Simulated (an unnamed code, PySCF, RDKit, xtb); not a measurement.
# Which structure has the formula [BSiF2]−?

Given the formula [BSiF2]− (charge -1) and nothing else, which arrangement of the atoms is the most stable in the gas at 298.15 K, and what are its properties?

Plan: many cheap relaxations first (GFN2-xTB), then density-functional screening, relaxation at B3LYP-D3(BJ)/def2-SVPD, vibrations and a final energy. The numbers are computed, not measured.

7 further runs of the same task are left out: 7 set aside as unsound or not needed.

**1. Candidates**

All bonding patterns within simple valence rules are listed by program: one Lewis structure each, at most two rings and one unusual centre or charged pair. O–O, O–halogen and N–halogen bonds and N–N–N chains are not drawn. That gives 4 candidates.

```
label         SMILES     spin
 c414  F[B-](F)=[Si]  singlet
 c571    F[B-]#[Si]F  singlet
 c675  F[B-](F)=[Si]  triplet
 c837    B#[Si-](F)F  singlet
```

Candidates are built by distance geometry, with a force field where one applies, in up to four conformers (letters a to d). 14 starts with atoms placed at random are added, to find patterns that the rules miss.

**2. Cheap relaxation of all starts**

All 19 starts are relaxed the same way. One of them, c414a (enumerated, embedded by distance geometry and UFF), in full:

Input file start.xyz:

```xyz
4
c414a
B     -2.613688    -0.184286     0.962465
F     -1.796145     0.101985    -0.220889
F     -2.433552    -1.486046     1.590995
Si    -3.716094     0.957082     1.584215
```

On the command line:

```console
$ xtb start.xyz --gfn 2 --opt --chrg -1
```

Standard output, shortened:

```text
* xtb version 6.7.1
[...]
          :  # basis functions                  22          :
[...]
          :  # electrons                        22          :
[...]
          :  Hamiltonian                  GFN2-xTB          :
[...]
          :  net charge                         -1          :
          :  unpaired electrons                  0          :
[...]
   *** convergence criteria satisfied after 13 iterations ***
[...]
   *** GEOMETRY OPTIMIZATION CONVERGED AFTER 7 ITERATIONS ***
[...]
   *** convergence criteria satisfied after 3 iterations ***
[...]
         ::                     SUMMARY                     ::
         :::::::::::::::::::::::::::::::::::::::::::::::::::::
         :: total energy             -12.580202817896 Eh    ::
         :: gradient norm              0.000437277460 Eh/a0 ::
         :: HOMO-LUMO gap              1.156748472897 eV    ::
         ::.................................................::
         :: SCC energy               -12.616591832872 Eh    ::
         :: -> isotropic ES            0.190812405488 Eh    ::
         :: -> anisotropic ES         -0.013437059445 Eh    ::
         :: -> anisotropic XC         -0.019521880260 Eh    ::
         :: -> dispersion             -0.001891054162 Eh    ::
         :: repulsion energy           0.036389014976 Eh    ::
         :: add. restraining           0.000000000000 Eh    ::
         :: total charge              -1.000000000000 e     ::
         :::::::::::::::::::::::::::::::::::::::::::::::::::::
[...]
        11        2.0000           -0.0651329              -1.7724 (HOMO)
        12                         -0.0226232              -0.6156 (LUMO)
[...]
     #   Z          covCN         q      C6AA      α(0)
     1   5 B        2.395     0.378    20.597     8.402
     2   9 F        0.721    -0.463    14.354     4.474
     3   9 F        0.721    -0.463    14.353     4.474
     4  14 Si       0.957    -0.452   278.490    36.260
[...]
     #   Z sym  total        # sym  WBO       # sym  WBO       # sym  WBO
 ---------------------------------------------------------------------------
     1   5 B    3.284 --     4 Si   1.619     3 F    0.833     2 F    0.832
     2   9 F    0.879 --     1 B    0.832
     3   9 F    0.879 --     1 B    0.833
     4  14 Si   1.666 --     1 B    1.619
 ---------------------------------------------------------------------------
[...]
molecular dipole:
                 x           y           z       tot (Debye)
 q only:        5.005       0.267      -1.864
   full:        6.075      -0.843      -2.467      16.802
molecular quadrupole (traceless):
[...]
          | TOTAL ENERGY              -12.580202817896 Eh   |
          | GRADIENT NORM               0.000437277460 Eh/α |
          | HOMO-LUMO GAP               1.156748472897 eV   |
           -------------------------------------------------
[...]
```

**3. Distinct minima at GFN2-xTB**

15 of the 19 relaxations converged; 10 ended on a minimum already found. 5 distinct structures remain:

```
label             start      SMILES after     spin  energy (kcal/mol)        note
 c638  random and drawn     F[B-](F)=[Si]  singlet                0.0            
 c158            random       F[B-]#[Si]F  singlet               13.7            
c675b             drawn     F[B-](F)=[Si]  triplet               19.9            
c837a             drawn       B#[Si-](F)F  singlet               32.3            
 c702            random  [F][B][F].[Si] ‡  singlet               72.1  fell apart
```

‡ marks the bonded skeleton alone, with all bonds drawn single: no Lewis structure was assigned that passes a check against the bond lengths.

GFN2-xTB has no spin polarisation, so it can't rank spin states and is rough for open shells.

**4. Second filter: single points**

A choice of the minima (the low ones first, few conformers of a pattern, up to a cap) and the lowest that fell apart get a single point at r2SCAN-D4/def2-SVPD on the tight-binding geometry, and one at HF/STO-3G for comparison. The lowest singlets are also tried as triplets at the same geometry (label ending in t). The first, c638:

Input file input.yaml:

```yaml
crystal:
  periodic: [false, false, false]
  atoms:
    - symbol: B
      position_ang: [0.599001, -0.363371, -0.386246]
    - symbol: F
      position_ang: [1.791750, -0.489875, -1.126734]
    - symbol: F
      position_ang: [0.932957, -0.357419, 0.982510]
    - symbol: Si
      position_ang: [-1.087817, -0.232936, -1.081450]
basis:
  gaussian:
    orbitals: def2-SVPD
total_charge: -1
hamiltonian:
  xc: {name: r2SCAN}
  dispersion: d4
scf:
  lower_state_search: "off"
output: {orbitals: {seedname: orbitals}}
```

On the command line:

```console
$ dft run input.yaml --threads 2 --pin off --max-ram 4350MiB --events-out events.jsonl --progress --plain --runs-dir runs
```

Standard output:

```text
Warning: RAYON_NUM_THREADS=2 ignored (pool sized by the plan → 2); use --threads N
Functional definition: r2SCAN
  name "r2SCAN"
  parameter k0 = 0.174
  parameter k1 = 0.065
  parameter a1 = 4.9479
  exchange = r2scan_x(k0 = k0, k1 = k1, a1 = a1)
  correlation = r2scan_c
these checks for a lower state are left out or cut short: stability, starts, cluster_reference, orbital_swaps, neighbouring_geometries, increment
757 factors; their error is unknown
mean field evaluation 1: about -13976.1529 eV, gradient 3.2e1 eV
mean field evaluation 2: about -13970.6129 eV, gradient 5.9e1 eV
mean field evaluation 4: about -13978.5703 eV, gradient 5.1e0 eV
mean field evaluation 8: about -13978.6569 eV, gradient 2.2e-2 eV
mean field -13978.65691860 eV, -513.7061666845 hartree, gradient 8.0e-6 eV, S^2 0.000000; 0 other end points of the search recorded, 0 dependent functions left out
reference -13978.65693055 eV, -513.7061671237 hartree; 19, 19 occupied and 71, 71 virtual orbitals, 757 factors
Total energy: -13978.67595407 eV, -513.7068662254 hartree
Checks for a lower state left out: stability, starts, cluster_reference, orbital_swaps, neighbouring_geometries, increment
```

It took 0.54 s on 2 threads of Intel Xeon 6975P-C (Granite Rapids), shared host.

Relative energies in kcal/mol, each column from its lowest structure that stays in one piece:

```
 label            SMILES     spin  GFN2-xTB  HF/STO-3G  r2SCAN-D4/def2-SVPD
 c675b     F[B-](F)=[Si]  triplet      19.9        0.0                  0.0
  c638     F[B-](F)=[Si]  singlet       0.0       19.1                 11.7
  c158       F[B-]#[Si]F  singlet      13.7       75.4                 33.5
 c158t       F[B-]#[Si]F  triplet         –          –                 41.7
c837at       B#[Si-](F)F  triplet         –          –                 58.4
 c837a       B#[Si-](F)F  singlet      32.3      136.9                 67.1
  c702  [F][B][F].[Si] ‡  singlet      72.1      142.6                101.4
```

‡ marks the bonded skeleton alone, with all bonds drawn single: no Lewis structure was assigned that passes a check against the bond lengths.

**5. Third filter: density-functional geometries**

3 candidates are relaxed at B3LYP-D3(BJ)/def2-SVPD (chosen among the lowest in one piece, with other spins of them). The first, c675b:

Input file input.yaml:

```yaml
basis:
  gaussian: {orbitals: def2-SVPD}
crystal:
  periodic: [false, false, false]
  atoms:
    - {symbol: B, position_ang: [-2.628519, -0.133884, 1.069574]}
    - {symbol: F, position_ang: [-1.671761, -0.000380, 0.064808]}
    - {symbol: F, position_ang: [-2.432808, -1.396181, 1.631938]}
    - {symbol: Si, position_ang: [-3.903434, 1.110286, 1.559971]}
total_charge: -1
magnetization: {spin_polarized: true, initial_magnetization: 2}
hamiltonian: {xc: {name: B3LYP}, dispersion: d3bj}
relax: {f_tol: 0.003}
```

On the command line:

```console
$ dft run input.yaml --threads 2 --pin off --max-ram 4350MiB --events-out events.jsonl --progress --plain --runs-dir runs
```

Standard output, shortened:

```text
Warning: RAYON_NUM_THREADS=2 ignored (pool sized by the plan → 2); use --threads N
[...]
Functional definition: B3LYP
  name "B3LYP"
[...]
766 factors; their error is unknown
[...]
mean field -13983.17002381 eV, -513.8720202418 hartree, gradient 4.2e-5 eV, S^2 2.007056; 0 other end points of the search recorded, 0 dependent functions left out
[...]
reference -13983.17024290 eV, -513.8720282935 hartree; 20, 18 occupied and 70, 72 virtual orbitals, 766 factors
relax step   1: F+E_penalty+E_count = -13983.28728010 eV  Δ(F+E_penalty+E_count) = +0.000e0 eV  max|allowed force component| = 2.271e0 eV/Å  Δτ_max = 0.0000 Å  (31 SCF iters, accepted)
[...]
relax step   6: F+E_penalty+E_count = -13983.51908259 eV  Δ(F+E_penalty+E_count) = -1.373e-5 eV  max|allowed force component| = 4.938e-3 eV/Å  Δτ_max = 0.0009 Å  (27 SCF iters, accepted)
[...]
relax step   7: F+E_penalty+E_count = -13983.51908342 eV  Δ(F+E_penalty+E_count) = -8.296e-7 eV  max|allowed force component| = 7.047e-5 eV/Å  Δτ_max = 0.0002 Å  (26 SCF iters, accepted)
766 factors; their error is unknown
[...]
mean field -13983.40442900 eV, -513.8806344739 hartree, gradient 1.7e-5 eV, S^2 2.006864; 1 other end points of the search recorded, 0 dependent functions left out
[...]
reference -13983.40465112 eV, -513.8806426367 hartree; 20, 18 occupied and 70, 72 virtual orbitals, 766 factors
Total energy: -13983.51930554 eV, -513.8848561089 hartree
Atom 0 at    -2.590099    -0.172373     1.055114 Å, force    -0.000070    -0.000068     0.000070 eV/Å
Atom 1 at    -1.650969    -0.020238     0.057921 Å, force     0.000018     0.000038    -0.000027 eV/Å
Atom 2 at    -2.411505    -1.414974     1.623941 Å, force     0.000019     0.000017    -0.000016 eV/Å
Atom 3 at    -3.983948     1.187425     1.589315 Å, force     0.000033     0.000013    -0.000027 eV/Å
Dipole moment:     0.554752    -0.541201    -0.212613 e Å
```

Run time: 8.7 s. Hardware: 2 threads of Intel Xeon 6975P-C (Granite Rapids), shared host.

Energy change by step (eV): 0.0000, -0.1734, -0.2273, -0.2289, -0.2318, -0.2318, -0.2318.

After the run. Bond lengths: B1–F2 1.378 Å, B1–F3 1.378 Å, B1–Si4 2.019 Å. Angles: F2–B1–F3 108.0°, F2–B1–Si4 126.0°, F3–B1–Si4 126.0°.

**6. Ranking at B3LYP-D3(BJ)/def2-SVPD**

```
label     spin  r2SCAN-D4/def2-SVPD (kcal/mol)  B3LYP-D3(BJ)/def2-SVPD, relaxed (kcal/mol)   time
c675b  triplet                             0.0                                         0.0  8.7 s
 c638  singlet                            11.7                                         7.9  2.9 s
 c158  singlet                            33.5                                        24.2  3.9 s
```

c675b: Bond lengths: B1–F2 1.378 Å, B1–F3 1.378 Å, B1–Si4 2.019 Å. Angles: F2–B1–F3 108.0°, F2–B1–Si4 126.0°, F3–B1–Si4 126.0°.

c638: Bond lengths: B1–F2 1.390 Å, B1–F3 1.390 Å, B1–Si4 1.947 Å. Angles: F2–B1–F3 109.6°, F2–B1–Si4 125.2°, F3–B1–Si4 125.2°.

c158: Bond lengths: B1–F2 1.339 Å, B1–Si4 1.892 Å, F3–Si4 1.749 Å. Angles: F2–B1–Si4 160.6°, B1–Si4–F3 105.6°.

**7. Harmonic analysis of the finalists**

The lowest few in one piece go on as finalists. Harmonic vibrations at B3LYP-D3(BJ)/def2-SVPD test each finalist and give the zero-point energy and the thermal terms. The first, c675b:

Input file input.yaml:

```yaml
crystal:
  periodic: [false, false, false]
  atoms:
    - {symbol: B, position_ang: [-2.590099, -0.172373, 1.055114]}
    - {symbol: F, position_ang: [-1.650969, -0.020238, 0.057921]}
    - {symbol: F, position_ang: [-2.411505, -1.414974, 1.623941]}
    - {symbol: Si, position_ang: [-3.983948, 1.187425, 1.589315]}
basis:
  gaussian: {orbitals: def2-SVPD}
hamiltonian: {xc: {name: B3LYP}, dispersion: d3bj}
total_charge: -1
scf: {lower_state_search: off}
phonons: {}
magnetization: {spin_polarized: true, initial_magnetization: 2}
```

On the command line:

```console
$ dft run input.yaml --threads 2 --pin off --max-ram 4350MiB --events-out events.jsonl --progress --plain --runs-dir runs
```

Standard output, shortened:

```text
Warning: RAYON_NUM_THREADS=2 ignored (pool sized by the plan → 2); use --threads N
[... 2 set-up lines as earlier in the session ...]
[...]
766 factors; their error is unknown
[...]
mean field -13983.40442900 eV, -513.8806344739 hartree, gradient 1.8e-6 eV, S^2 2.006864; 0 other end points of the search recorded, 0 dependent functions left out
[...]
reference -13983.40465112 eV, -513.8806426367 hartree; 20, 18 occupied and 70, 72 virtual orbitals, 766 factors
[...]
766 factors; their error is unknown
mean field -13983.40435489 eV, -513.8806317502 hartree, gradient 1.4e-6 eV, S^2 2.006862; 0 other end points of the search recorded, 0 dependent functions left out
[...]
reference -13983.40457699 eV, -513.8806399123 hartree; 20, 18 occupied and 70, 72 virtual orbitals, 766 factors
[...]
766 factors; their error is unknown
[...]
766 factors; their error is unknown
[...]
mean field -13983.40441162 eV, -513.8806338352 hartree, gradient 2.2e-6 eV, S^2 2.006865; 0 other end points of the search recorded, 0 dependent functions left out
[...]
reference -13983.40463372 eV, -513.8806419972 hartree; 20, 18 occupied and 70, 72 virtual orbitals, 766 factors
Total energy: -13983.51930554 eV, -513.8848561089 hartree
Atom 0 at    -2.590099    -0.172373     1.055114 Å, force    -0.000078    -0.000079     0.000078 eV/Å
Atom 1 at    -1.650969    -0.020238     0.057921 Å, force     0.000025     0.000039    -0.000032 eV/Å
Atom 2 at    -2.411505    -1.414974     1.623941 Å, force     0.000020     0.000027    -0.000020 eV/Å
Atom 3 at    -3.983948     1.187425     1.589315 Å, force     0.000033     0.000013    -0.000027 eV/Å
Dipole moment:     0.554753    -0.541201    -0.212613 e Å
Vibrations: 229.77 368.62 429.37 581.39 1067.59 1086.51 cm⁻¹, zero-point energy 0.233292 eV
Checks for a lower state left out: stability, starts, cluster_reference, orbital_swaps, neighbouring_geometries, increment
```

It took 15 s on 2 threads of Intel Xeon 6975P-C (Granite Rapids), shared host.

**8. Zero-point energy and free-energy terms**

At 298.15 K and 1 atm, ideal gas, rigid rotor and harmonic oscillator:

```
label             SMILES     spin  point group  lowest mode (cm⁻¹)  zero-point (kcal/mol)  G − E (kcal/mol)
c675b  [F][B]([F])[Si] ‡  triplet          C2v                 230                    5.4             -12.1
 c638      F[B-](F)=[Si]  singlet          C2v                 181                    5.4             -11.6
 c158        F[B-]#[Si]F  singlet           Cs                 109                    4.6             -13.1
```

‡ marks the bonded skeleton alone, with all bonds drawn single: no Lewis structure was assigned that passes a check against the bond lengths.

**9. Last filter: a higher level**

Single points at CCSD(T)/def2-TZVPPD on the refined geometries decide the order.

c675b, CCSD(T)/def2-TZVPPD:

input.yaml, as its differences from that of step 7:

```diff
@@ -8,7 +8,6 @@
 basis:
-  gaussian: {orbitals: def2-SVPD}
-hamiltonian: {xc: {name: B3LYP}, dispersion: d3bj}
+  gaussian: {orbitals: def2-TZVPPD.json}
 total_charge: -1
-scf: {lower_state_search: off}
-phonons: {}
 magnetization: {spin_polarized: true, initial_magnetization: 2}
+correlation: {method: ccsd_t, frozen_orbitals: {F: 1, B: 1, Si: 5}}
+scf: {omitted_lower_state_checks: [cluster_reference]}
```

The basis set def2-TZVPPD is read from a file made from the Basis Set Exchange's data (not shown).

On the command line:

```console
$ dft run input.yaml --threads 2 --pin off --max-ram 4350MiB --events-out events.jsonl --progress --plain --runs-dir runs
```

Standard output, shortened:

```text
Warning: RAYON_NUM_THREADS=2 ignored (pool sized by the plan → 2); use --threads N
Functional definition: HF
  name "HF"
[...]
1033 factors; integrals over basis functions are off by at most 8.8e-4 eV
[...]
mean field -13950.91062725 eV, -512.6865092846 hartree, gradient 3.3e-6 eV, S^2 2.037572; 0 other end points of the search recorded, 0 dependent functions left out
8 core orbitals not correlated: weight in the atoms' cores, before any rotation towards them, 1.000 or more for the frozen orbitals, at most 0.000 for the correlated occupied ones
reference -13950.91062725 eV, -512.6865092846 hartree; 12, 10 occupied and 145, 147 virtual orbitals, 1033 factors
second order -18.45636665 eV of doubles, -0.00000000 eV of singles
cycle   1  -18.44805326 eV  change    8.3e-3 eV  update   1.1e-1
[...]
cycle  11  -18.99741082 eV  change    1.9e-5 eV  update   1.6e-5
perturbative correction -0.68425351 eV, -0.0251458529 hartree
Total energy: -13970.59229158 eV, -513.4097971082 hartree
Checks for a lower state left out: cluster_reference
```

It took 37 s on 2 threads of Intel Xeon 6975P-C (Granite Rapids), shared host; peak memory 3.6 GiB.

**10. c638 at CCSD(T)/def2-TZVPPD**

Input file input.yaml:

```yaml
crystal:
  periodic: [false, false, false]
  atoms:
    - {symbol: B, position_ang: [0.638012, -0.367134, -0.370391]}
    - {symbol: F, position_ang: [1.805037, -0.491314, -1.116068]}
    - {symbol: F, position_ang: [0.949885, -0.359407, 0.984622]}
    - {symbol: Si, position_ang: [-1.157043, -0.225746, -1.110084]}
basis:
  gaussian:
    orbitals: def2-TZVPPD.json
total_charge: -1
correlation:
  method: ccsd_t
  frozen_orbitals: {F: 1, B: 1, Si: 5}
```

The basis set def2-TZVPPD is read from a file made from the Basis Set Exchange's data (not shown).

On the command line:

```console
$ dft run input.yaml --threads 2 --pin off --max-ram 4350MiB --events-out events.jsonl --progress --plain --runs-dir runs
```

Standard output, shortened:

```text
Warning: RAYON_NUM_THREADS=2 ignored (pool sized by the plan → 2); use --threads N
[... 2 set-up lines as earlier in the session ...]
[...]
1033 factors; integrals over basis functions are off by at most 1.3e-3 eV
[...]
mean field -13949.92880771 eV, -512.6504280818 hartree, gradient 4.2e-6 eV, S^2 0.000000; 5 other end points of the search recorded, 0 dependent functions left out; unrestricted orbitals would lower it
determinant -13949.92880771 eV, -512.6504280818 hartree, with singles and doubles -13969.55567753 eV, -513.3717022442 hartree
determinant -13948.77325297 eV, -512.6079622285 hartree, with singles and doubles -13968.41556368 eV, -513.3298038332 hartree
8 core orbitals not correlated: weight in the atoms' cores, before any rotation towards them, 1.000 or more for the frozen orbitals, at most 0.000 for the correlated occupied ones
reference -13949.92880771 eV, -512.6504280818 hartree; 11, 11 occupied and 146, 146 virtual orbitals, 1033 factors
second order -19.02662118 eV of doubles, -0.00000000 eV of singles
cycle   1  -19.54730549 eV  change    -1.9e0 eV  update   3.1e-2
[...]
cycle  10  -19.59531940 eV  change    7.9e-6 eV  update   2.4e-5
perturbative correction -0.73611365 eV, -0.0270516776 hartree
Total energy: -13970.26024075 eV, -513.3975944652 hartree
```

It took 15 s on 2 threads of Intel Xeon 6975P-C (Granite Rapids), shared host; peak memory 1.5 GiB.

For c638, c158 the log finds that unrestricted Hartree-Fock orbitals lie lower, a sign to watch the closed-shell reference there.

**11. Putting it together**

Energies in kcal/mol from c675b; G adds the thermal terms to the CCSD(T)/def2-TZVPPD energy. The columns left of the relaxed level are at the tight-binding geometries.

```
label             SMILES     spin  HF/STO-3G  r2SCAN-D4/def2-SVPD  B3LYP-D3(BJ)/def2-SVPD  HF/def2-TZVPPD  MP2/def2-TZVPPD  CCSD(T)/def2-TZVPPD     G  share at equilibrium     T1
c675b  [F][B]([F])[Si] ‡  triplet        0.0                  0.0                     0.0             0.0              0.0                  0.0   0.0               100.0 %  0.019
 c638      F[B-](F)=[Si]  singlet       19.1                 11.7                     7.9            22.6              9.5                  7.7   8.3               < 0.1 %  0.017
 c158        F[B-]#[Si]F  singlet       75.4                 33.5                    24.2            45.4             25.3                 23.7  22.7               < 0.1 %  0.022
```

‡ marks the bonded skeleton alone, with all bonds drawn single: no Lewis structure was assigned that passes a check against the bond lengths.

Lowest found: c675b, `[F][B]([F])[Si]` ‡, a triplet of point group C2v. Bond lengths: B1–F2 1.378 Å, B1–F3 1.378 Å, B1–Si4 2.019 Å. Angles: F2–B1–F3 108.0°, F2–B1–Si4 126.0°, F3–B1–Si4 126.0°.

```xyz
4

B    -2.5901   -0.1724    1.0551
F    -1.6510   -0.0202    0.0579
F    -2.4115   -1.4150    1.6239
Si   -3.9839    1.1874    1.5893
```

‡ marks the bonded skeleton alone, with all bonds drawn single: no Lewis structure was assigned that passes a check against the bond lengths.

[end of part 1 of 2]
